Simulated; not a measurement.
**ScAs2: what a guessed cell relaxes into**

Aim: relax a trial structure of ScAs2 and see where it ends.

Program: an electronic-structure code. Level of theory: DFT PBE, scalar-relativistic, plane waves, PAW. These are calculated values, not measurements.

## Step 1: The system as given

The structure is hexagonal, space group P6mm (No. 183). The conventional cell has a = 4.101 Å, b = 4.101 Å, c = 4.932 Å, α = 90.00°, β = 90.00°, γ = 120.00°. Sc (site symmetry 6mm) is surrounded by 6 As at 2.86 Å. As (site symmetry 3m) has 3 As at 2.37 Å and 3 Sc at 2.86 Å as nearest neighbours.

Structure file:

```cif
data_structure
_symmetry_space_group_name_H-M 'P 1'
_symmetry_Int_Tables_number 1
_cell_length_a 4.1012
_cell_length_b 4.1012
_cell_length_c 4.9320
_cell_angle_alpha 90.000
_cell_angle_beta 90.000
_cell_angle_gamma 120.000
_cell_volume 71.84
loop_
_atom_site_label
_atom_site_type_symbol
_atom_site_fract_x
_atom_site_fract_y
_atom_site_fract_z
_atom_site_occupancy
Sc1 Sc 0.00000 0.00000 0.08412 1
As1 As 0.33333 0.66667 0.40954 1
As2 As 0.66667 0.33333 0.40954 1
```

The cell is invented: random cell by space group and Wyckoff sites (P6mm, No. 183). Lengths come from tabulated atomic sizes and are only a guess.

## Step 2: A first look at the guess

The input, input.yaml:

```yaml
crystal:
  lattice:
    - [4.10118253, 0.0, 0.0]
    - [-2.05059127, 3.55172826, 0.0]
    - [0.0, 0.0, 4.93203006]
  atoms:
    - { symbol: Sc, position: [0.0, 0.0, 0.08412103] }
    - { symbol: As, position: [0.33333333, 0.66666667, 0.40953574] }
    - { symbol: As, position: [0.66666667, 0.33333333, 0.40953574] }
basis:
  ecutwfc: 420
kpoints:
  mp_grid: { grid: [6, 6, 4] }
hamiltonian:
  xc: pbe
scf:
  occupations: { method: gaussian, width: 0.1 }
  lower_state_search: "off"
output:
  forces: true
  stress: true
  eigenvalues: true
```

Started as:

```
> dft run input.yaml --threads 1 --pin off --max-ram 2560MiB --backend cpu --events-out ev --progress --plain --runs-dir out
```

The log of the run (excerpt; [...] marks lines left out):

```text
Warning: RAYON_NUM_THREADS=1 ignored (pool sized by the plan → 1); use --threads N
[...]
Pseudopotentials: kind: paw
Pseudopotential: Sc, paw, valence charge 11, recommended cutoff 420 eV (normal), Sc.paw
Pseudopotential: As, paw, valence charge 15, recommended cutoff 420 eV (normal), As.paw
Functional definition: PBE
[...]
Crystal: 3 atoms, lattice volume = 71.841 Å³
Basis set: ecut = 420 eV, 1385 PW (Γ), exchange–correlation on 60×60×72 points (8 copies of the dense FFT grid, shifted against one another)
Bands: 25, of which v1, the nominal top of the filled ones, is band 21 counted from 1 (20 counted from 0)
Symmetry: 12 space group operations
Space group: P6mm (ITA 183), of the structure as read, at distance tolerance 4.2e-5 Å
k-points: 21 of 144 (time reversal used)
[...]
SCF iter   1: F=—  HF=-11847.406425 eV  |F-HF|=—  |Δ(HF+E_count)|=         —  Δρ=5.70e-3  dr2=4.52e-2  ethr=1.77e-3  ⟨swp⟩=5.2  Hψ=2065  notcnv=0
[...]
SCF iter   9: F=-11847.394669 eV  HF=-11847.394669 eV  |F-HF|=6.53e-10  |Δ(HF+E_count)|=   2.37e-8  Δρ=3.04e-6  dr2=1.11e-8  ethr=2.44e-10  ⟨swp⟩=5.0  Hψ=1689  notcnv=0
[...]
SCF converged after 9 iterations
Free energy (F): -11847.394669 eV
[...]
E sigma→0 (E₀):  -11847.388569 eV
Entropy (-TS):   -0.012200 eV (-4.067 meV/atom)
Fermi energy:    9.779101 eV
[...]
--- Forces (eV/Å), atoms counted from 1 ---
  atom   1  Sc     0.00000000     0.00000000    -0.13370093
  atom   2  As     0.00000000     0.00000000     0.06681049
  atom   3  As     0.00000000    -0.00000000     0.06681049
[...]
--- Stress (GPa, compression-positive) ---
       17.869039       0.000000       0.000000
        0.000000      17.869039       0.000000
        0.000000       0.000000      -6.338910
  P = ⅓ Tr σ = 9.7997 GPa (97.997 kbar)
--- Band table (eV; the first three rows and the last of 21) ---
  k-point 0: bands = ["-40.4491", "-26.3611", "-26.3611", "-26.2642", "-26.2642", "-26.2638", "-26.2524", "-26.2524", "-26.1779", "-26.1779", "-26.1261", "-19.2062", "-19.0381", "-19.0381", "-5.2049", "4.2181", "4.8831", "5.2047", "5.2047", "8.6971", "9.1508", "9.1508", "11.0401", [...]
[...]
```

It took 3.7 s on 1 thread of Arm Neoverse V2, shared host; peak memory 0.35 GiB.

Read-out: pressure 9.8 GPa, largest force 0.13 eV/Å, gap on this mesh none (metal). A guess like this is first relaxed loosely on the coarse mesh.

## Step 3: A loose first relaxation

input.yaml: that of step 2 with these lines changed.

```diff
@@ -22 +22,6 @@
   eigenvalues: true
+relax:
+  adjacent_minimum: "off"
+  f_tol: 0.04
+  max_steps: 70
+  cell: { stress_tol: 0.4 }
```

Started as:

```
> dft run input.yaml --threads 1 --pin off --max-ram 2560MiB --backend cpu --events-out ev --progress --plain --runs-dir out
```

The log of the run:

```text
Warning: RAYON_NUM_THREADS=1 ignored (pool sized by the plan → 1); use --threads N
Engine: dft, aarch64-unknown-linux-gnu
[... 4 set-up lines as earlier in the session ...]
  parameter kappa = 0.804
  parameter beta = 0.06672455060314922
  exchange = pbe_x(kappa = kappa, mu = beta*pi^2/3)
  correlation = pbe_c(beta = beta)
Crystal: 3 atoms, lattice volume = 71.841 Å³
Basis set: ecut = 420 eV, 1385 PW (Γ), exchange–correlation on 60×60×72 points (8 copies of the dense FFT grid, shifted against one another)
Bands: 25, of which v1, the nominal top of the filled ones, is band 21 counted from 1 (20 counted from 0)
[... 2 set-up lines as earlier in the session ...]
k-points: 21 of 144 (time reversal used)
Non-local potential: Sc, projectors of the file, l = 0: 3, l = 1: 2, l = 2: 3, l = 3: 1
Non-local potential: As, projectors of the file, l = 0: 2, l = 1: 2, l = 2: 3, l = 3: 1
PAW form: soft (Blöchl's): semilocal exchange-correlation on the pseudo side does not see the compensation charge
PAW one-centre angular grid: Sc, 590 points (default); XC on 64 Gauss nodes
PAW one-centre angular grid: As, 590 points (default); XC on 64 Gauss nodes
Initial density: superposition of atomic densities (neutral atoms: chi_scale 0, normalization atom), corrected by the library's trained network
Initial wavefunctions: pseudopotential atomic-orbital guess
Functional: x = pbe(κ = 0.804, μ = 0.2195149727645171), c = pbe(β = 0.06672455060314922)
SCF iter   1: F=—  HF=-11847.406424 eV  |F-HF|=—  |Δ(HF+E_count)|=         —  Δρ=5.70e-3  dr2=4.52e-2  ethr=1.77e-3  ⟨swp⟩=5.2  Hψ=2065  notcnv=0
preconditioner: auto → Kerker (q_TF=auto, 2.485 Å⁻¹)  [metal: Δε(μ)=0.137 eV  Ē_g=7.246 eV  σ=0.100 eV  W_gap=0.49  n_scr=20 (ndim 8)  ℏωp=15.8 eV  f_vac=0.001  D(μ)=2.22/eV (n_scr^D=20)]
SCF iter   2: F=—  HF=-11847.398830 eV  |F-HF|=—  |Δ(HF+E_count)|=   7.59e-3  Δρ=3.49e-3  dr2=1.98e-2  ethr=1.10e-4  ⟨swp⟩=1.0  Hψ=693  notcnv=0
SCF iter   3: F=—  HF=-11847.394853 eV  |F-HF|=—  |Δ(HF+E_count)|=   3.98e-3  Δρ=9.59e-4  dr2=1.75e-3  ethr=4.82e-5  ⟨swp⟩=2.2  Hψ=707  notcnv=0
SCF iter   4: F=—  HF=-11847.394575 eV  |F-HF|=—  |Δ(HF+E_count)|=   2.79e-4  Δρ=5.22e-4  dr2=3.64e-4  ethr=4.27e-6  ⟨swp⟩=2.0  Hψ=934  notcnv=0
SCF iter   5: F=—  HF=-11847.394662 eV  |F-HF|=—  |Δ(HF+E_count)|=   8.71e-5  Δρ=1.81e-4  dr2=5.79e-5  ethr=8.87e-7  ⟨swp⟩=2.0  Hψ=614  notcnv=0
SCF iter   6: F=—  HF=-11847.394670 eV  |F-HF|=—  |Δ(HF+E_count)|=   8.81e-6  Δρ=9.02e-5  dr2=1.12e-5  ethr=1.41e-7  ⟨swp⟩=3.0  Hψ=968  notcnv=0
SCF iter   7: F=—  HF=-11847.394669 eV  |F-HF|=—  |Δ(HF+E_count)|=   1.56e-6  Δρ=3.10e-5  dr2=1.30e-6  ethr=2.74e-8  ⟨swp⟩=2.1  Hψ=936  notcnv=0
SCF iter   8: F=—  HF=-11847.394669 eV  |F-HF|=—  |Δ(HF+E_count)|=   8.46e-8  Δρ=8.74e-6  dr2=1.02e-7  ethr=3.16e-9  ⟨swp⟩=2.0  Hψ=621  notcnv=0
SCF iter   9: F=-11847.394669 eV  HF=-11847.394669 eV  |F-HF|=6.60e-10  |Δ(HF+E_count)|=   2.37e-8  Δρ=3.03e-6  dr2=1.11e-8  ethr=2.44e-10  ⟨swp⟩=5.0  Hψ=1689  notcnv=0
SCF 1 converged in 9 iterations: F = -11847.394669 eV  dr2 = 1.11e-8
relax step   1: F+E_penalty+E_count = -11847.39466895 eV  Δ(F+E_penalty+E_count) = +0.000e0 eV  max|allowed force component| = 1.337e-1 eV/Å  Δτ_max = 0.0000 Å  P = +9.800 GPa  Ω = 71.841 Å³  (9 SCF iters, dr2 threshold 1.00e-7 eV, accepted)
Crystal: 3 atoms, lattice volume = 75.463 Å³
Basis set: ecut = 420 eV, 1485 PW (Γ), exchange–correlation on 60×60×72 points (8 copies of the dense FFT grid, shifted against one another)
Initial density: handed on by an earlier stage of this run
Initial wavefunctions: those handed on with the density
iter 1 solved again at ethr=2.03e-4 eV; its pass at ethr=3.10e-3 eV (dr2=8.31e-2 eV) is discarded
SCF iter   1: F=—  HF=-11848.075125 eV  |F-HF|=—  |Δ(HF+E_count)|=         —  Δρ=6.42e-3  dr2=8.31e-2  ethr=2.03e-4  ⟨swp⟩=1.0  Hψ=3348  notcnv=0
preconditioner: auto → Resta (q_TF=auto, 2.465 Å⁻¹)  ε∞=6.0  [insulator: Δε(μ)=0.120 eV  Ē_g=6.889 eV  σ=0.100 eV  W_gap=0.59  n_scr=20 (ndim 8)  ℏωp=15.4 eV  f_vac=0.005  D(μ)=1.41/eV (n_scr^D=8)  ε∞_Penn≈6.0]
SCF iter   2: F=—  HF=-11848.062922 eV  |F-HF|=—  |Δ(HF+E_count)|=   1.22e-2  Δρ=2.93e-3  dr2=6.37e-3  ethr=2.03e-4  ⟨swp⟩=2.1  Hψ=695  notcnv=0
SCF iter   3: F=—  HF=-11848.062214 eV  |F-HF|=—  |Δ(HF+E_count)|=   7.08e-4  Δρ=1.43e-3  dr2=2.30e-3  ethr=1.55e-5  ⟨swp⟩=2.1  Hψ=887  notcnv=0
SCF iter   4: F=—  HF=-11848.062186 eV  |F-HF|=—  |Δ(HF+E_count)|=   2.81e-5  Δρ=6.59e-4  dr2=5.14e-4  ethr=5.62e-6  ⟨swp⟩=1.8  Hψ=575  notcnv=0
SCF iter   5: F=—  HF=-11848.062175 eV  |F-HF|=—  |Δ(HF+E_count)|=   1.12e-5  Δρ=1.37e-4  dr2=2.58e-5  ethr=1.25e-6  ⟨swp⟩=2.0  Hψ=630  notcnv=0
SCF iter   6: F=—  HF=-11848.062180 eV  |F-HF|=—  |Δ(HF+E_count)|=   5.30e-6  Δρ=2.42e-5  dr2=7.82e-7  ethr=6.30e-8  ⟨swp⟩=2.0  Hψ=948  notcnv=0
SCF iter   7: F=-11848.062179 eV  HF=-11848.062179 eV  |F-HF|=2.36e-8  |Δ(HF+E_count)|=   5.99e-7  Δρ=1.16e-5  dr2=1.86e-7  ethr=7.32e-10  ⟨swp⟩=6.8  Hψ=2758  notcnv=0
SCF 2 converged in 7 iterations: F = -11848.062179 eV  dr2 = 1.86e-7
relax step   2: F+E_penalty+E_count = -11848.06217944 eV  Δ(F+E_penalty+E_count) = -6.675e-1 eV  max|allowed force component| = 4.171e-2 eV/Å  Δτ_max = 0.0026 Å  P = +2.257 GPa  Ω = 75.463 Å³  energy of the carried Pulay correction = -5.372e-4 eV  (7 SCF iters, dr2 threshold 3.00e-7 eV, accepted)
Crystal: 3 atoms, lattice volume = 74.527 Å³
Basis set: ecut = 420 eV, 1509 PW (Γ), exchange–correlation on 60×60×72 points (8 copies of the dense FFT grid, shifted against one another)
iter 1 solved again at ethr=9.35e-6 eV; its pass at ethr=3.10e-3 eV (dr2=3.83e-3 eV) is discarded
SCF iter   1: F=—  HF=-11848.334303 eV  |F-HF|=—  |Δ(HF+E_count)|=         —  Δρ=2.12e-3  dr2=3.66e-3  ethr=9.35e-6  ⟨swp⟩=2.1  Hψ=3566  notcnv=0
preconditioner: auto → Kerker (q_TF=auto, 2.470 Å⁻¹)  [metal: Δε(μ)=0.059 eV  Ē_g=6.715 eV  σ=0.100 eV  W_gap=0.32  n_scr=20 (ndim 8)  ℏωp=15.5 eV  f_vac=0.000  D(μ)=1.55/eV (n_scr^D=8)]
SCF iter   2: F=—  HF=-11848.334304 eV  |F-HF|=—  |Δ(HF+E_count)|=   8.21e-7  Δρ=1.31e-3  dr2=1.70e-3  ethr=8.92e-6  ⟨swp⟩=1.5  Hψ=543  notcnv=0
SCF iter   3: F=—  HF=-11848.334366 eV  |F-HF|=—  |Δ(HF+E_count)|=   6.21e-5  Δρ=3.15e-4  dr2=1.99e-4  ethr=4.14e-6  ⟨swp⟩=2.1  Hψ=682  notcnv=0
SCF iter   4: F=—  HF=-11848.334346 eV  |F-HF|=—  |Δ(HF+E_count)|=   2.07e-5  Δρ=1.91e-4  dr2=5.97e-5  ethr=4.85e-7  ⟨swp⟩=2.0  Hψ=935  notcnv=0
SCF iter   5: F=—  HF=-11848.334348 eV  |F-HF|=—  |Δ(HF+E_count)|=   2.09e-6  Δρ=1.07e-4  dr2=1.63e-5  ethr=1.46e-7  ⟨swp⟩=2.0  Hψ=939  notcnv=0
SCF iter   6: F=—  HF=-11848.334347 eV  |F-HF|=—  |Δ(HF+E_count)|=   7.94e-7  Δρ=4.46e-5  dr2=2.34e-6  ethr=3.97e-8  ⟨swp⟩=2.0  Hψ=939  notcnv=0
SCF iter   7: F=-11848.334347 eV  HF=-11848.334347 eV  |F-HF|=1.26e-8  |Δ(HF+E_count)|=   3.06e-7  Δρ=1.23e-5  dr2=1.81e-7  ethr=7.32e-10  ⟨swp⟩=4.9  Hψ=2819  notcnv=0
SCF 3 converged in 7 iterations: F = -11848.334347 eV  dr2 = 1.81e-7
relax step   3: F+E_penalty+E_count = -11848.33434718 eV  Δ(F+E_penalty+E_count) = -2.722e-1 eV  max|allowed force component| = 1.947e-2 eV/Å  Δτ_max = 0.0019 Å  P = +0.419 GPa  Ω = 74.527 Å³  energy of the carried Pulay correction = -4.009e-4 eV  (7 SCF iters, dr2 threshold 3.00e-7 eV, accepted)
[... from here on, the SCF cycles and remarks between the steps are left out ...]
relax step   4: F+E_penalty+E_count = -11848.54878579 eV  Δ(F+E_penalty+E_count) = -2.144e-1 eV  max|allowed force component| = 3.263e-1 eV/Å  Δτ_max = 0.0164 Å  P = -0.806 GPa  Ω = 72.487 Å³  energy of the carried Pulay correction = -9.773e-5 eV  (7 SCF iters, dr2 threshold 3.00e-7 eV, accepted)
relax step   5: F+E_penalty+E_count = -11848.75765820 eV  Δ(F+E_penalty+E_count) = -2.089e-1 eV  max|allowed force component| = 4.761e-1 eV/Å  Δτ_max = 0.0737 Å  P = -1.547 GPa  Ω = 69.285 Å³  energy of the carried Pulay correction = +3.958e-4 eV  (7 SCF iters, dr2 threshold 3.00e-7 eV, accepted)
relax step   6: F+E_penalty+E_count = -11848.96345446 eV  Δ(F+E_penalty+E_count) = -2.058e-1 eV  max|allowed force component| = 4.405e-1 eV/Å  Δτ_max = 0.1238 Å  P = -1.476 GPa  Ω = 65.429 Å³  energy of the carried Pulay correction = +1.021e-3 eV  (7 SCF iters, dr2 threshold 3.00e-7 eV, accepted)
relax step   7: F+E_penalty+E_count = -11849.12698097 eV  Δ(F+E_penalty+E_count) = -1.635e-1 eV  max|allowed force component| = 3.889e-1 eV/Å  Δτ_max = 0.1335 Å  P = +0.199 GPa  Ω = 61.393 Å³  energy of the carried Pulay correction = +1.714e-3 eV  (7 SCF iters, dr2 threshold 3.00e-7 eV, accepted)
relax step   8: F+E_penalty+E_count = -11849.17061873 eV  Δ(F+E_penalty+E_count) = -4.364e-2 eV  max|allowed force component| = 6.759e-2 eV/Å  Δτ_max = 0.1951 Å  P = -0.356 GPa  Ω = 60.616 Å³  energy of the carried Pulay correction = +1.852e-3 eV  (7 SCF iters, dr2 threshold 3.00e-7 eV, accepted)
relax step   9: F+E_penalty+E_count = -11849.17956383 eV  Δ(F+E_penalty+E_count) = -8.945e-3 eV  max|allowed force component| = 1.889e-2 eV/Å  Δτ_max = 0.0225 Å  P = -1.465 GPa  Ω = 61.804 Å³  energy of the carried Pulay correction = +1.641e-3 eV  (7 SCF iters, dr2 threshold 3.00e-7 eV, accepted)
relax step  10: F+E_penalty+E_count = -11849.18534560 eV  Δ(F+E_penalty+E_count) = -5.782e-3 eV  max|allowed force component| = 5.633e-3 eV/Å  Δτ_max = 0.0123 Å  P = +0.024 GPa  Ω = 60.592 Å³  energy of the carried Pulay correction = +1.856e-3 eV  (7 SCF iters, dr2 threshold 3.00e-7 eV, accepted)
Basis set: ecut = 420 eV, 1193 PW (Γ), exchange–correlation on 64×64×48 points (8 copies of the dense FFT grid, shifted against one another)
Initial wavefunctions: pseudopotential atomic-orbital guess (no wavefunctions were taken with the density)
iter 1 solved again at ethr=1.83e-8 eV; its pass at ethr=3.10e-3 eV (dr2=7.50e-6 eV) is discarded
SCF iter   1: F=—  HF=-11849.187240 eV  |F-HF|=—  |Δ(HF+E_count)|=         —  Δρ=1.94e-4  dr2=2.03e-6  ethr=1.83e-8  ⟨swp⟩=3.0  Hψ=3293  notcnv=0
preconditioner: auto → Kerker (q_TF=auto, 2.556 Å⁻¹)  [metal: Δε(μ)=0.123 eV  Ē_g=7.104 eV  σ=0.100 eV  W_gap=0.47  n_scr=20 (ndim 8)  ℏωp=17.2 eV  f_vac=0.000  D(μ)=3.33/eV (n_scr^D=26)]
SCF iter   2: F=—  HF=-11849.187257 eV  |F-HF|=—  |Δ(HF+E_count)|=   1.63e-5  Δρ=1.04e-4  dr2=6.89e-7  ethr=4.94e-9  ⟨swp⟩=2.0  Hψ=939  notcnv=0
SCF iter   3: F=—  HF=-11849.187262 eV  |F-HF|=—  |Δ(HF+E_count)|=   5.56e-6  Δρ=3.82e-5  dr2=1.20e-7  ethr=1.68e-9  ⟨swp⟩=2.0  Hψ=666  notcnv=0
SCF iter   4: F=—  HF=-11849.187263 eV  |F-HF|=—  |Δ(HF+E_count)|=   7.43e-7  Δρ=4.14e-6  dr2=7.12e-9  ethr=2.93e-10  ⟨swp⟩=2.1  Hψ=723  notcnv=0
SCF iter   5: F=-11849.187263 eV  HF=-11849.187263 eV  |F-HF|=5.88e-10  |Δ(HF+E_count)|=  6.00e-10  Δρ=1.56e-6  dr2=9.11e-10  ethr=4.68e-12  ⟨swp⟩=3.9  Hψ=1534  notcnv=0
SCF 11 converged in 5 iterations: F = -11849.187263 eV  dr2 = 9.11e-10
relax step  11: F+E_penalty+E_count = -11849.18726291 eV  Δ(F+E_penalty+E_count) = -1.917e-3 eV  max|allowed force component| = 5.633e-3 eV/Å  Δτ_max = 0.0000 Å  P = +0.088 GPa  Ω = 60.592 Å³  stress off target by 1.11e-1 GPa  SCF on the basis re-selected at this cell (its energy is not comparable with the rows above)  (5 SCF iters)
basis re-selected at this cell: Δ(F+E_penalty+E_count) = -1.917e-3 eV, ΔP = +0.064 GPa vs the last step (what re-selecting the basis moved, of the pressure what is left beyond the Pulay correction that the steps carried, after the strain that the cell walked since its last selection, with what the two solves' SCF thresholds leave and, on support functions, any second-order correction that the steps lacked; it is no measure of the basis error at this ecutwfc). The dense FFT grid was sized anew with the basis: this SCF ran on 32×32×24 points, the steps before it on 30×30×36, so part of this shift can come from that change (see relax.cell in the input reference). This SCF's stress stands 1.11e-1 GPa from its target on what of the cell is left free (relax.cell.stress_tol is 4.00e-1 GPa) and its largest allowed force component is 5.63e-3 eV/Å (relax.f_tol is 4.00e-2 eV/Å): within both
SCF converged after 5 iterations
Free energy (F): -11849.187263 eV
Harris-Foulkes:  -11849.187263 eV  (|F-HF|=5.88e-10)
Internal energy: -11849.170623 eV  (E = F + TS)
E sigma→0 (E₀):  -11849.178943 eV
Entropy (-TS):   -0.016640 eV (-5.547 meV/atom)
Fermi energy:    12.143952 eV
--- Per-component energies (eV) ---
  E_band       = -571.391881
  E_kinetic    = 467.739524
  E_local      = -3982.979581  (includes V_loc(G=0)·N_el)
  E_nonlocal   = -1258.859537
  E_hartree    = 2071.223642
  E_xc         = -264.449090
  E_vxc        = -289.833740  (∫ρ·V_xc dr)
  E_paw        = -4624.499848  (= ΣΔE_a)
  E_vpaw       = 350.092391  (= ΣTr[D̂ρ^β])
  E_aug_tail   = 0.000026  (compensation charges beyond the density's cutoff)
  E_ewald      = -4257.345759
  E_smearing   = -0.016640  (= −TS)
  E_closure    = 0.000000  (closes the sum)
  Σ components = -11849.187263   (vs F -11849.187263, Δ=0.00e0)
--- Forces (eV/Å), atoms counted from 1 ---
  atom   1  Sc    -0.00000000    -0.00000000     0.00563262
  atom   2  As     0.00000000    -0.00000000    -0.00281649
  atom   3  As     0.00000000     0.00000000    -0.00281649
  max |Σ_I F_I| component: 3.56e-7 eV/Å
--- Stress (GPa, compression-positive) ---
        0.111246       0.000000      -0.000000
        0.000000       0.111246      -0.000000
       -0.000000      -0.000000       0.042840
  P = ⅓ Tr σ = 0.0884 GPa (0.884 kbar)
--- Band table (eV; the first three rows and the last of 21) ---
  k-point 0: bands = ["-38.3052", "-23.9528", "-23.9528", "-23.9093", "-23.9093", "-23.8828", "-23.8828", "-23.8822", "-23.8533", "-23.8533", "-23.8248", "-16.9282", "-16.9282", "-16.8480", "-2.1097", "4.3456", "7.2958", "7.2958", "10.8814", "11.3243", "11.3918", "11.3918", "13.6545", "13.6545", "14.4775"]
  k-point 1: bands = ["-38.3000", "-23.9527", "-23.9527", "-23.9091", "-23.9091", "-23.8840", "-23.8840", "-23.8786", "-23.8542", "-23.8542", "-23.8210", "-16.9209", "-16.9209", "-16.9144", "-1.6487", "4.7677", "7.5527", "7.7968", "7.7968", "10.7147", "10.7147", "12.7881", "13.3731", "13.5440", "13.5440"]
  k-point 2: bands = ["-38.2949", "-23.9526", "-23.9526", "-23.9088", "-23.9088", "-23.8852", "-23.8852", "-23.8750", "-23.8551", "-23.8551", "-23.8173", "-16.9799", "-16.9136", "-16.9136", "-1.0565", "5.3149", "5.6079", "8.5126", "8.5126", "10.2668", "10.2668", "11.6156", "12.3473", "12.3473", "14.8204"]
  k-point 20: bands = ["-38.2944", "-23.9861", "-23.9406", "-23.9406", "-23.8888", "-23.8745", "-23.8704", "-23.8704", "-23.8513", "-23.8357", "-23.8357", "-16.9746", "-16.9210", "-16.9210", "0.9123", "0.9123", "6.5156", "7.8616", "7.8616", "11.5148", "11.5148", "12.4963", "13.8829", "13.8829", "15.2920"]
--- Relaxed structure (10 steps of the walk, 10 accepted, 1 SCFs on fresh bases) ---
  F+E_penalty+E_count = -11849.18726291 eV   max|allowed force component| = 5.633e-3 eV/Å   (the final SCF, on the basis selected at the relaxed cell)
  cell:  # Å, volume = 60.5924 Å³
    - [4.510872488201428, 3.1751248506766288e-9, -8.86675791658618e-34]
    - [-2.2554362468504525, 3.9065301664271943, -1.2021273022133921e-33]
    - [-1.3709636377507091e-33, -2.894256568584831e-33, 3.4384802540648294]
  atoms:
    - { symbol: Sc, position: [-1.030374051392991e-34, 3.916260779752001e-35, -0.03278683268350822] }
    - { symbol: As, position: [0.3333333333333332, 0.6666666666666664, 0.4679896713417541] }
    - { symbol: As, position: [0.6666666666666665, 0.33333333333333326, 0.4679896713417541] }
```

Wall time 47 s (1 thread of Arm Neoverse V2, shared host); peak memory 0.37 GiB.

The steps of the relaxation:

```csv
step,E - E(step 1) (eV/cell),largest force component (eV/Å),pressure (GPa),volume (Å³)
1,0.0000,0.1337,9.80,71.84
2,-0.6675,0.0417,2.26,75.46
3,-0.9397,0.0195,0.42,74.53
4,-1.1541,0.3263,-0.81,72.49
5,-1.3630,0.4761,-1.55,69.28
6,-1.5688,0.4405,-1.48,65.43
7,-1.7323,0.3889,0.20,61.39
8,-1.7760,0.0676,-0.36,60.62
9,-1.7849,0.0189,-1.46,61.80
10,-1.7907,0.0056,0.02,60.59
11,-1.7926,0.0056,0.09,60.59
```

Step 1 is the start. Step 11 repeats the geometry before it on a plane-wave basis chosen anew for that cell, so its energy need not be comparable with the rows above.

|  | before | after | change |
| --- | --- | --- | --- |
| a (Å) | 4.101 | 4.511 | +10.0 % |
| b (Å) | 4.101 | 4.511 | +10.0 % |
| c (Å) | 4.932 | 3.438 | -30.3 % |
| volume (Å³/atom) | 23.95 | 20.20 | -15.7 % |
| shortest distance (Å) | 2.368 | 2.604 | +10.0 % |
| space group (0.01 Å) | P6mm | P6/mmm | changed |

The run keeps the 12 symmetry operations of the start, so it could not have lowered the symmetry.

[end of part 1 of 2]
